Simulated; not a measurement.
**Nudged elastic band run: Ba$_{4}$H$_{4}$Cl$_{4}$F, charge -1**

input.yaml

```yaml
crystal:
  lattice:
    - [-4.394, -4.394, 0.0]
    - [4.394, -4.394, 0.0]
    - [0.0, 0.0, 7.238]
  atoms:
    - { symbol: Ba, position: [0.23434003, 0.73319722, 0.20592843] }
    - { symbol: Ba, position: [0.2504641, 0.25099358, 0.77624536] }
    - { symbol: H, position: [0.50130318, 0.50015693, -0.01041565] }
    - { symbol: H, position: [0.00131011, 0.50015548, -0.02220297] }
    - { symbol: Cl, position: [0.26420013, 0.76303884, 0.66394868] }
    - { symbol: Cl, position: [0.30334355, 0.19814278, 0.32822817] }
    - { symbol: Ba, position: [0.76826535, 0.26711206, 0.20590811] }
    - { symbol: Ba, position: [0.75216598, 0.74928289, 0.77622861] }
    - { symbol: H, position: [0.00130971, 0.00013854, -0.01042056] }
    - { symbol: H, position: [0.50129606, 0.00013313, -0.02681186] }
    - { symbol: Cl, position: [0.73842293, 0.23724743, 0.66397762] }
    - { symbol: Cl, position: [0.69925795, 0.80221788, 0.32824588] }
    - { symbol: F, position: [0.0012702, 0.50015882, 0.41330359] }
total_charge: -1
basis:
  ecutwfc: 420.0
kpoints:
  mp_grid: { grid: [2, 2, 2] }
hamiltonian:
  xc: pbe
scf:
  occupations: { method: fermi_dirac, width: 0.02 }
  lower_state_search: "off"
  max_iter: 53
neb:
  images: 3
  f_tol: 0.05
  max_iterations: 8
  order_check: false
  final_atoms:
    - { symbol: Ba, position: [0.24974642, 0.74871417, 0.22260513] }
    - { symbol: Ba, position: [0.23362891, 0.26689911, 0.79197104] }
    - { symbol: H, position: [0.50077392, 0.49974623, 0.00954009] }
    - { symbol: H, position: [0.00077844, 0.4997417, 0.01971355] }
    - { symbol: Cl, position: [0.30282414, 0.80178848, 0.67031901] }
    - { symbol: Cl, position: [0.26392922, 0.23658208, 0.33505397] }
    - { symbol: Ba, position: [0.75179394, 0.25076662, 0.22259512] }
    - { symbol: Ba, position: [0.76793098, 0.73260067, 0.79197414] }
    - { symbol: H, position: [0.0007782, -0.00025504, 0.00954328] }
    - { symbol: H, position: [0.50076746, -0.00024582, 0.02546147] }
    - { symbol: Cl, position: [0.69875402, 0.19771887, 0.67031924] }
    - { symbol: Cl, position: [0.73761225, 0.76290085, 0.33504568] }
    - { symbol: F, position: [0.00078498, 0.49976433, 0.58451008] }
```

Command:

```bash
$ dft run input.yaml --threads 1 --pin off --max-ram 3072MiB --backend cpu --events-out ev --progress --plain --runs-dir out
```

Output, in part (warnings, iteration lines):

```
NEB end point (image 0): max|allowed force component| = 7.531e-3 eV/Å (the criterion of neb.relax_end_points is 1.000e-2)
NEB end point (image 4): max|allowed force component| = 1.849e-2 eV/Å (the criterion of neb.relax_end_points is 1.000e-2)
NEB iter   1: max|band force component| = 2.092e-1 eV/Å  barrier→ = 0.0809 eV  barrier← = 0.0807 eV  CI = image 2  Δτ_max = 0.1522 Å  (40 SCF iters)
NEB iter   2: max|band force component| = 4.165e-1 eV/Å  barrier→ = 0.1819 eV  barrier← = 0.1817 eV  CI = image 2  Δτ_max = 0.0771 Å  (24 SCF iters)
NEB iter   3: max|band force component| = 1.030e-1 eV/Å  barrier→ = 0.0521 eV  barrier← = 0.0519 eV  CI = image 2  Δτ_max = 0.0251 Å  (21 SCF iters)
NEB iter   4: max|band force component| = 1.310e-2 eV/Å  barrier→ = 0.0438 eV  barrier← = 0.0437 eV  CI = image 2  Δτ_max = 0.0000 Å  (17 SCF iters)
```

The run converged. The order of the stationary point at the top wasn't checked. Limits of this set-up: charged cell in a uniform background, uncorrected.

Final band:

| image | path coordinate (Å) | energy (eV) |
| --- | --- | --- |
| 0 | 0.00 | 0.000 |
| 1 | 0.35 | 0.021 |
| 2 | 0.69 | 0.044 |
| 3 | 1.03 | 0.022 |
| 4 | 1.37 | 0.000 |

Run time: 82 s on 1 thread of Arm Neoverse V2 (shared host), peak memory 0.67 GiB.
